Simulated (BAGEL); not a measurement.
# GaH3Se (SMILES [GaH2][SeH]): NEVPT2(12,11)/aug-cc-pVDZ (density fitting with cc-pvqz-jkfit)

What is the vertical ionisation energy of GaH3Se at NEVPT2(12,11)/aug-cc-pVDZ (density fitting with cc-pvqz-jkfit)? 

The calculation is run with BAGEL 1.2.2.

1 further run of the same task is left out (it didn't finish).

### Step 1. The system as given

GaH3Se has 5 atoms, charge 0, and is taken as a singlet. As SMILES, `[GaH2][SeH]`. The shape is that of a PBE0-D4/def2-TZVP optimisation.

Bond lengths: Ga1–Se2 2.322 Å, Ga1–H3 1.560 Å, Ga1–H4 1.560 Å, Se2–H5 1.468 Å. Angles: Ga1–Se2–H5 93.6°, Se2–Ga1–H3 118.4°, Se2–Ga1–H4 115.1°, H3–Ga1–H4 126.5°.

### Step 2. A single-point energy at NEVPT2(12,11)/aug-cc-pVDZ (density fitting with cc-pvqz-jkfit)

Contents of job.json:

```json
{ "bagel" : [

{
  "title" : "molecule",
  "basis" : "aug-cc-pvdz.json",
  "df_basis" : "cc-pvqz-jkfit",
  "angstrom" : "true",
  "geometry" : [
    { "atom" : "Ga", "xyz" : [      -0.491300,      -0.510600,      -0.176500 ] },
    { "atom" : "Se", "xyz" : [       0.747000,       1.439100,      -0.414500 ] },
    { "atom" : "H", "xyz" : [      -0.183900,      -1.440400,       1.037800 ] },
    { "atom" : "H", "xyz" : [      -1.567500,      -0.750300,      -1.280000 ] },
    { "atom" : "H", "xyz" : [       1.545600,       1.188600,       0.791900 ] }
  ]
},

{
  "title" : "hf"
},

{
  "title" : "casscf",
  "nstate" : 1,
  "nact" : 11,
  "nclosed" : 28,
  "maxiter" : 200,
  "natocc" : "true"
},

{
  "title" : "nevpt2",
  "nstate" : 1,
  "nact" : 11,
  "nclosed" : 28,
  "maxiter" : 200,
  "natocc" : "true",
  "ncore" : 18
}

]}
```

The basis set aug-cc-pVDZ is read from a file made from the Basis Set Exchange's data (not shown).

Command:

```console
BAGEL_NUM_THREADS=1 BAGEL job.json > job.out
```

What it wrote:

```text
* using 1 threads per process

  ===============================================================
  ===============================================================

  *** Geometry ***

  { "atom" : "Ga", "xyz" : [     -0.928422,     -0.964894,     -0.333537 ] },
  { "atom" : "Se", "xyz" : [      1.411625,      2.719505,     -0.783291 ] },
  { "atom" : "H", "xyz" : [     -0.347521,     -2.721962,      1.961158 ] },
  { "atom" : "H", "xyz" : [     -2.962146,     -1.417862,     -2.418849 ] },
  { "atom" : "H", "xyz" : [      2.920761,      2.246128,      1.496474 ] },

  Number of auxiliary basis functions:      589

  Since a DF basis is specified, we compute 2- and 3-index integrals:
    o Being stored without compression. Storage requirement is 0.046 GB

  Number of basis functions:       99
  Number of electrons      :       68

    * METHOD: MOLECULE                             0.52

  *** RHF ***

  === Nuclear Repulsion ===
   290.5987612895

      * DIIS with orbital gradients will be used.

  === RHF iteration (aug-cc-pvdz.json) ===
      0      -4324.74959161          0.00739585           0.15
      1      -4324.79797272          0.00276035           0.14
      2      -4324.80309693          0.00081429           0.14
      3      -4324.80372952          0.00016022           0.14
      4      -4324.80374834          0.00004983           0.14
      5      -4324.80375086          0.00001165           0.15
      6      -4324.80375099          0.00000230           0.15
      7      -4324.80375099          0.00000057           0.15
      8      -4324.80375099          0.00000013           0.15
      9      -4324.80375099          0.00000004           0.16
     10      -4324.80375099          0.00000001           0.15
     11      -4324.80375099          0.00000000           0.16
    * SCF iteration converged.

    * Permanent dipole moment:
           (    0.112014,     0.425440,    -0.246128) a.u.

    * METHOD: HF                                   2.08

  ---------------------------
      CASSCF calculation
  ---------------------------

    * nstate   :      1
    * nclosed  :     28
    * nact     :     11
    * nvirt    :     60
  === CASSCF iteration (aug-cc-pvdz.json) ===

    * Using the second-order algorithm

      0  0     -4324.80562566     1.89e-04      3.58

      1  0     -4324.81294140     5.91e-04      4.24

      2  0     -4324.83385602     6.65e-04      5.11

      3  0     -4324.84982742     5.55e-04      5.18

      4  0     -4324.86460261     5.07e-04      5.12

      5  0     -4324.87421703     3.79e-04      5.13

      6  0     -4324.88055803     3.43e-04      5.47

      7  0     -4324.88456711     2.76e-04      5.52

      8  0     -4324.88621512     1.85e-04      5.51

      9  0     -4324.88679098     1.10e-04      5.41

     10  0     -4324.88706632     7.02e-05      5.44

     11  0     -4324.88724629     5.88e-05      5.14

     12  0     -4324.88733853     4.41e-05      5.23

     13  0     -4324.88736824     2.41e-05      5.21

     14  0     -4324.88737540     1.04e-05      5.27

     15  0     -4324.88737757     5.48e-06      5.27

     16  0     -4324.88737844     3.38e-06      5.46

     17  0     -4324.88737882     2.15e-06      5.47

     18  0     -4324.88737902     1.41e-06      5.29

     19  0     -4324.88737915     1.01e-06      5.27

     20  0     -4324.88737927     8.65e-07      5.19

     21  0     -4324.88737945     9.58e-07      5.19

     22  0     -4324.88737978     1.24e-06      5.22

     23  0     -4324.88738039     1.69e-06      5.16

     24  0     -4324.88738157     2.33e-06      5.10

     25  0     -4324.88738384     3.22e-06      5.13

     26  0     -4324.88738816     4.42e-06      5.09

     27  0     -4324.88739626     5.98e-06      5.07

     28  0     -4324.88741088     7.85e-06      5.10

     29  0     -4324.88743551     9.78e-06      5.13

     30  0     -4324.88747228     1.11e-05      5.18

     31  0     -4324.88751744     1.11e-05      5.19

     32  0     -4324.88756042     9.59e-06      5.20

     33  0     -4324.88759196     7.39e-06      5.17

     34  0     -4324.88761091     5.41e-06      5.31

     35  0     -4324.88762102     3.90e-06      5.28

     36  0     -4324.88762613     2.83e-06      5.26

     37  0     -4324.88762868     2.05e-06      5.24

     38  0     -4324.88762995     1.49e-06      5.28

     39  0     -4324.88763059     1.08e-06      5.26

     40  0     -4324.88763092     7.90e-07      5.26

     41  0     -4324.88763109     5.77e-07      5.45

     42  0     -4324.88763118     4.21e-07      5.37

     43  0     -4324.88763122     3.08e-07      5.46

     44  0     -4324.88763125     2.25e-07      5.33

     45  0     -4324.88763126     1.65e-07      5.26

     46  0     -4324.88763127     1.21e-07      5.27

     47  0     -4324.88763127     8.86e-08      5.36

     48  0     -4324.88763127     6.48e-08      5.20

     49  0     -4324.88763127     4.76e-08      5.20

     50  0     -4324.88763127     3.48e-08      5.18

     51  0     -4324.88763128     2.56e-08      5.29

     52  0     -4324.88763128     1.87e-08      5.25

     53  0     -4324.88763128     1.38e-08      5.21

     54  0     -4324.88763128     1.01e-08      5.20

     55  0     -4324.88763128     7.41e-09      5.14

    * Second-order optimization converged. *

     guess   0:   closed 111111.....          open ...........

  === FCI iteration ===

      0  0     -4324.80275948     7.91e-04      0.28
      1  0     -4324.88235555     2.40e-04      0.28
      2  0     -4324.88737127     5.51e-05      0.29
      3  0     -4324.88761229     1.40e-05      0.31
      4  0     -4324.88762973     4.19e-06      0.29
      5  0     -4324.88763119     9.84e-07      0.29
      6  0     -4324.88763127     2.39e-07      0.29
      7  0     -4324.88763128     6.48e-08      0.29
      8  0     -4324.88763128     1.96e-08      0.31
      9  0     -4324.88763128     5.39e-09      0.29
     10  0     -4324.88763128     1.42e-09      0.30
     11  0     -4324.88763128     3.55e-10      0.29
     12  0 *   -4324.88763128     8.90e-11      0.27

     * ci vector, state   0, <S^2> = 0.0000
       222222.....     0.9717600058
       22222.2....    -0.0813161968
       2222.2.2...    -0.0510684213

    * METHOD: CASSCF                             296.04

    * freezing 18 orbitals

  === DF-NEVPT2 calculation ===

    * Third and fourth order RDM ( 1, 1) evaluation
      will be done with 3 passes
    * 3-index integral transformation done
    * assembly done

      NEVPT2 correlation energy:   -0.1532637271      0.90

          (+0)     -0.0652307663
          (+0)'    -0.0112863880
          (+1)     -0.0053840798
          (+1)'    -0.0015293866
          (+2)     -0.0007407081
          (-1)     -0.0113310580
          (-1)'    -0.0271109837
          (-2)     -0.0306503566

      NEVPT2 total energy:       -4325.0408950027

    * METHOD: NEVPT2                             815.08

  ===============================================================
```

It took 19 min on 1 thread of Intel Xeon Platinum 8488C (Sapphire Rapids), shared host; peak memory 9.5 GiB.

### Step 3. The doublet cation

Contents of input.json:

```json
{ "bagel": [

{
  "title": "molecule",
  "basis": "aug-cc-pvdz.json",
  "df_basis": "cc-pvqz-jkfit",
  "angstrom": true,
  "geometry": [
    { "atom": "Ga", "xyz": [   -0.491300,   -0.510600,   -0.176500 ] },
    { "atom": "Se", "xyz": [    0.747000,    1.439100,   -0.414500 ] },
    { "atom": "H", "xyz": [   -0.183900,   -1.440400,    1.037800 ] },
    { "atom": "H", "xyz": [   -1.567500,   -0.750300,   -1.280000 ] },
    { "atom": "H", "xyz": [    1.545600,    1.188600,    0.791900 ] }
  ]
},
{
  "title": "hf",
  "charge": 2
},
{
  "title": "casscf",
  "nstate": 1,
  "nact": 11,
  "nclosed": 28,
  "charge": 1,
  "nspin": 1,
  "maxiter": 200,
  "natocc": true
},
{
  "title": "nevpt2",
  "nstate": 1,
  "nact": 11,
  "nclosed": 28,
  "charge": 1,
  "nspin": 1,
  "maxiter": 200,
  "natocc": true,
  "ncore": 18
}

]}
```

The basis set aug-cc-pVDZ is read from a file made from the Basis Set Exchange's data (not shown).

Command:

```console
BAGEL_NUM_THREADS=1 BAGEL input.json > input.out
```

What it wrote:

```text
* using 1 threads per process

  ===============================================================
  ===============================================================

  *** Geometry ***

  { "atom" : "Ga", "xyz" : [     -0.928422,     -0.964894,     -0.333537 ] },
  { "atom" : "Se", "xyz" : [      1.411625,      2.719505,     -0.783291 ] },
  { "atom" : "H", "xyz" : [     -0.347521,     -2.721962,      1.961158 ] },
  { "atom" : "H", "xyz" : [     -2.962146,     -1.417862,     -2.418849 ] },
  { "atom" : "H", "xyz" : [      2.920761,      2.246128,      1.496474 ] },

  Number of auxiliary basis functions:      589

  Since a DF basis is specified, we compute 2- and 3-index integrals:
    o Being stored without compression. Storage requirement is 0.046 GB

  Number of basis functions:       99
  Number of electrons      :       68

    * METHOD: MOLECULE                             0.46

  *** RHF ***

  === Nuclear Repulsion ===
   290.5987612895

      * DIIS with orbital gradients will be used.

  === RHF iteration (aug-cc-pvdz.json) ===
      0      -4323.73009553          0.01154735           0.15
      1      -4323.82063373          0.00223503           0.14
      2      -4323.82507102          0.00058609           0.16
      3      -4323.82539829          0.00011381           0.16
      4      -4323.82541272          0.00002530           0.14
      5      -4323.82541343          0.00000519           0.14
      6      -4323.82541346          0.00000167           0.14
      7      -4323.82541347          0.00000099           0.14
      8      -4323.82541347          0.00000091           0.14
      9      -4323.82541347          0.00000090           0.14
     10      -4323.82541348          0.00000089           0.14
     11      -4323.82541349          0.00000086           0.14
     12      -4323.82541353          0.00000077           0.14
     13      -4323.82541363          0.00000044           0.14
     14      -4323.82541364          0.00000025           0.14
     15      -4323.82541365          0.00000007           0.14
     16      -4323.82541365          0.00000003           0.16
     17      -4323.82541365          0.00000003           0.15
     18      -4323.82541365          0.00000002           0.15
     19      -4323.82541365          0.00000002           0.14
     20      -4323.82541365          0.00000001           0.14
     21      -4323.82541365          0.00000001           0.14
    * SCF iteration converged.

    * Permanent dipole moment:
           (   -1.182330,    -1.260149,    -0.320256) a.u.

    * METHOD: HF                                   3.52

  ---------------------------
      CASSCF calculation
  ---------------------------

    * nstate   :      1
    * nclosed  :     28
    * nact     :     11
    * nvirt    :     60
  === CASSCF iteration (aug-cc-pvdz.json) ===

    * Using the second-order algorithm

      0  0     -4324.49587616     7.74e-03      7.15

      1  0     -4324.53380967     8.38e-04      6.90

      2  0     -4324.55024448     4.09e-04      6.47

      3  0     -4324.55753857     2.38e-04      6.33

      4  0     -4324.55920494     1.31e-04      5.99

      5  0     -4324.55960094     7.43e-05      6.27

      6  0     -4324.55980962     5.85e-05      6.15

      7  0     -4324.55999807     6.07e-05      6.58

      8  0     -4324.56019988     6.68e-05      6.44

      9  0     -4324.56042445     7.05e-05      6.18

     10  0     -4324.56065746     6.89e-05      6.19

     11  0     -4324.56085922     6.05e-05      6.52

     12  0     -4324.56099359     4.52e-05      6.52

     13  0     -4324.56107082     2.73e-05      6.33

     14  0     -4324.56113125     1.72e-05      6.25

     15  0     -4324.56120463     1.63e-05      6.10

     16  0     -4324.56129523     1.75e-05      6.06

     17  0     -4324.56138994     1.97e-05      5.98

     18  0     -4324.56148202     2.41e-05      6.02

     19  0     -4324.56158618     3.17e-05      6.62

     20  0     -4324.56173576     4.25e-05      6.68

     21  0     -4324.56197595     5.63e-05      6.92

     22  0     -4324.56235072     7.16e-05      6.69

     23  0     -4324.56287106     8.52e-05      6.16

     24  0     -4324.56347995     9.21e-05      6.39

     25  0     -4324.56406680     8.95e-05      6.51

     26  0     -4324.56453859     7.89e-05      6.49

     27  0     -4324.56486743     6.46e-05      6.46

     28  0     -4324.56507534     5.05e-05      6.51

     29  0     -4324.56519912     3.84e-05      6.49

     30  0     -4324.56527032     2.87e-05      6.54

     31  0     -4324.56531054     2.13e-05      6.51

     32  0     -4324.56533307     1.58e-05      5.83

     33  0     -4324.56534568     1.16e-05      5.81

     34  0     -4324.56535275     8.53e-06      5.96

     35  0     -4324.56535674     6.27e-06      6.01

     36  0     -4324.56535901     4.61e-06      5.41

     37  0     -4324.56536033     3.39e-06      5.49

     38  0     -4324.56536109     2.50e-06      5.48

     39  0     -4324.56536155     1.85e-06      6.16

     40  0     -4324.56536183     1.37e-06      6.20

     41  0     -4324.56536201     1.02e-06      6.02

     42  0     -4324.56536212     7.66e-07      6.04

     43  0     -4324.56536219     5.81e-07      6.73

     44  0     -4324.56536224     4.45e-07      6.90

     45  0     -4324.56536228     3.48e-07      6.86

     46  0     -4324.56536230     2.77e-07      6.71

     47  0     -4324.56536232     2.26e-07      7.10

     48  0     -4324.56536234     1.90e-07      6.94

     49  0     -4324.56536235     1.65e-07      6.95

     50  0     -4324.56536236     1.46e-07      6.89

     51  0     -4324.56536237     1.33e-07      6.85

     52  0     -4324.56536238     1.23e-07      6.52

     53  0     -4324.56536238     1.15e-07      6.13

     54  0     -4324.56536239     1.09e-07      6.25

     55  0     -4324.56536240     1.04e-07      6.36

     56  0     -4324.56536240     9.97e-08      5.61

     57  0     -4324.56536241     9.58e-08      5.65

     58  0     -4324.56536241     9.23e-08      5.53

     59  0     -4324.56536242     8.91e-08      5.44

     60  0     -4324.56536242     8.60e-08      5.33

     61  0     -4324.56536243     8.32e-08      5.57

     62  0     -4324.56536243     8.05e-08      5.40

     63  0     -4324.56536243     7.78e-08      5.42

     64  0     -4324.56536244     7.54e-08      5.34

     65  0     -4324.56536244     7.30e-08      5.35

     66  0     -4324.56536244     7.06e-08      5.35

     67  0     -4324.56536244     6.84e-08      5.47

     68  0     -4324.56536245     6.62e-08      5.28

     69  0     -4324.56536245     6.42e-08      5.41

     70  0     -4324.56536245     6.21e-08      5.42

     71  0     -4324.56536245     6.02e-08      5.33

     72  0     -4324.56536245     5.83e-08      5.36

     73  0     -4324.56536246     5.65e-08      5.37

     74  0     -4324.56536246     5.47e-08      5.34

     75  0     -4324.56536246     5.30e-08      5.40

     76  0     -4324.56536246     5.13e-08      5.43

     77  0     -4324.56536246     4.97e-08      5.34

     78  0     -4324.56536246     4.81e-08      5.33

     79  0     -4324.56536247     4.66e-08      5.34

     80  0     -4324.56536247     4.52e-08      5.33

     81  0     -4324.56536247     4.38e-08      5.33

     82  0     -4324.56536247     4.24e-08      5.30

     83  0     -4324.56536247     4.11e-08      5.35

     84  0     -4324.56536247     3.98e-08      5.34

     85  0     -4324.56536247     3.85e-08      5.34

     86  0     -4324.56536247     3.73e-08      5.35

     87  0     -4324.56536247     3.61e-08      5.39

     88  0     -4324.56536247     3.50e-08      5.41

     89  0     -4324.56536247     3.39e-08      5.45

     90  0     -4324.56536247     3.29e-08      5.37

     91  0     -4324.56536247     3.18e-08      5.51

     92  0     -4324.56536248     3.08e-08      5.43

     93  0     -4324.56536248     2.99e-08      5.40

     94  0     -4324.56536248     2.89e-08      5.46

     95  0     -4324.56536248     2.80e-08      5.38

     96  0     -4324.56536248     2.71e-08      5.36

     97  0     -4324.56536248     2.63e-08      5.53

     98  0     -4324.56536248     2.55e-08      5.45

     99  0     -4324.56536248     2.47e-08      5.59

    100  0     -4324.56536248     2.39e-08      5.58

    101  0     -4324.56536248     2.32e-08      5.87

    102  0     -4324.56536248     2.24e-08      5.54

    103  0     -4324.56536248     2.17e-08      5.43

    104  0     -4324.56536248     2.10e-08      5.54

    105  0     -4324.56536248     2.04e-08      5.45

    106  0     -4324.56536248     1.97e-08      5.50

    107  0     -4324.56536248     1.91e-08      5.51

    108  0     -4324.56536248     1.85e-08      5.50

    109  0     -4324.56536248     1.80e-08      5.43

    110  0     -4324.56536248     1.74e-08      5.43

    111  0     -4324.56536248     1.68e-08      5.45

    112  0     -4324.56536248     1.63e-08      5.71

    113  0     -4324.56536248     1.58e-08      5.56

    114  0     -4324.56536248     1.53e-08      5.45

    115  0     -4324.56536248     1.48e-08      5.44

    116  0     -4324.56536248     1.44e-08      5.44

    117  0     -4324.56536248     1.39e-08      5.43

    118  0     -4324.56536248     1.35e-08      5.51

    119  0     -4324.56536248     1.31e-08      5.43

    120  0     -4324.56536248     1.27e-08      5.55

    121  0     -4324.56536248     1.23e-08      5.42

    122  0     -4324.56536248     1.19e-08      5.70

    123  0     -4324.56536248     1.15e-08      5.69

    124  0     -4324.56536248     1.11e-08      5.55

    125  0     -4324.56536248     1.08e-08      5.61

    126  0     -4324.56536248     1.05e-08      5.45

    127  0     -4324.56536248     1.01e-08      5.53

    128  0     -4324.56536248     9.81e-09      5.46

    * Second-order optimization converged. *

     guess   0:   closed 11111......          open .....1.....

  === FCI iteration ===

      0  0     -4324.48604427     7.73e-04      0.31
      1  0     -4324.56037527     2.29e-04      0.29
      2  0     -4324.56509355     5.44e-05      0.30
      3  0     -4324.56534599     1.31e-05      0.29
      4  0     -4324.56536145     3.41e-06      0.29
      5  0     -4324.56536241     8.56e-07      0.29
      6  0     -4324.56536248     2.40e-07      0.29
      7  0     -4324.56536248     7.60e-08      0.29
      8  0     -4324.56536248     2.10e-08      0.29
      9  0     -4324.56536248     5.44e-09      0.29
     10  0     -4324.56536248     1.49e-09      0.30
     11  0     -4324.56536248     4.41e-10      0.30
     12  0     -4324.56536248     1.54e-10      0.29
     13  0 *   -4324.56536248     4.79e-11      0.28

     * ci vector, state   0, <S^2> = 0.7500
       22222a.....     0.9735329827
       2222.a2....     0.0935757960

    * METHOD: CASSCF                             759.96

    * freezing 18 orbitals

  === DF-NEVPT2 calculation ===

    * Third and fourth order RDM ( 1, 1) evaluation
      will be done with 3 passes
    * 3-index integral transformation done
    * assembly done

      NEVPT2 correlation energy:   -0.1354375095      2.09

          (+0)     -0.0658882618
          (+0)'    -0.0109639226
          (+1)     -0.0056090485
          (+1)'    -0.0021284531
          (+2)     -0.0009637686
          (-1)     -0.0082343183
          (-1)'    -0.0222531817
          (-2)     -0.0193965550

      NEVPT2 total energy:       -4324.7007999923

    * METHOD: NEVPT2                            1034.14

  ===============================================================
```

Wall time 30 min (1 thread of Intel Xeon Platinum 8488C (Sapphire Rapids), shared host); peak memory 9.5 GiB.

### Step 4. Summary of results

Level: NEVPT2(12,11)/aug-cc-pVDZ (density fitting with cc-pvqz-jkfit), 18 core orbitals frozen.

```
                                          quantity           value
                      singlet GaH3Se: total energy  -4325.04090 Eh
                      doublet cation: total energy  -4324.70080 Eh
vertical ionisation energy (to the doublet cation)        9.254 eV
```

**Reading.** Removing an electron at fixed nuclei costs 9.25 eV (893 kJ/mol).
